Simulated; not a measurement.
# Li3SbS4: the cost of one run

Method: DFT PBE, scalar-relativistic, plane waves, PAW.

### 1 Starting point

Symmetry: P-43m, No. 215, cubic system. Conventional cell: a = 6.162 Å, b = 6.162 Å, c = 6.162 Å, α = 90.00°, β = 90.00°, γ = 90.00°. Around Li (site symmetry -42m) lie 4 S at 2.58 Å. Sb (site symmetry -43m) is surrounded by 4 S at 2.35 Å. S (site symmetry 3m) has 1 Sb at 2.35 Å and 3 Li at 2.58 Å as nearest neighbours.

Structure file:

```cif
data_structure
_symmetry_space_group_name_H-M 'P-43m'
_symmetry_Int_Tables_number 215
_cell_length_a 6.1621
_cell_length_b 6.1621
_cell_length_c 6.1621
_cell_angle_alpha 90.000
_cell_angle_beta 90.000
_cell_angle_gamma 90.000
_cell_volume 233.98
loop_
_atom_site_label
_atom_site_type_symbol
_atom_site_symmetry_multiplicity
_atom_site_Wyckoff_symbol
_atom_site_fract_x
_atom_site_fract_y
_atom_site_fract_z
_atom_site_occupancy
Li1 Li 3 d 0.00000 0.00000 0.50000 1
Sb1 Sb 1 a 0.00000 0.00000 0.00000 1
S1 S 4 e 0.22034 0.22034 0.22034 1
```

Source of the structure: the Materials Project (structure only).

### 2 A first look at the start

The input, input.yaml:

```yaml
crystal:
  lattice:
    - [6.162065, 0.0, 0.0]
    - [0.0, 6.162065, 0.0]
    - [0.0, 0.0, 6.162065]
  atoms:
    - { symbol: Li, position: [0.0, 0.0, 0.5] }
    - { symbol: Li, position: [0.0, 0.5, 0.0] }
    - { symbol: Li, position: [0.5, 0.0, 0.0] }
    - { symbol: Sb, position: [0.0, 0.0, 0.0] }
    - { symbol: S, position: [0.220343, 0.220343, 0.220343] }
    - { symbol: S, position: [0.220343, 0.779657, 0.779657] }
    - { symbol: S, position: [0.779657, 0.220343, 0.779657] }
    - { symbol: S, position: [0.779657, 0.779657, 0.220343] }
basis:
  ecutwfc: 420
kpoints:
  mp_grid: { grid: [4, 4, 4] }
hamiltonian:
  xc: pbe
scf:
  occupations: { method: gaussian, width: 0.1 }
output:
  forces: true
  stress: true
  eigenvalues: true
```

Run with:

```sh
> dft run input.yaml --threads 4 --pin off --max-ram 5120MiB --backend cpu --events-out ev --progress --plain --runs-dir out
```

What time and memory should one allow on 4 threads of an Arm CPU, shared host?

About 2.2 s, with a peak of 0.51 GiB.
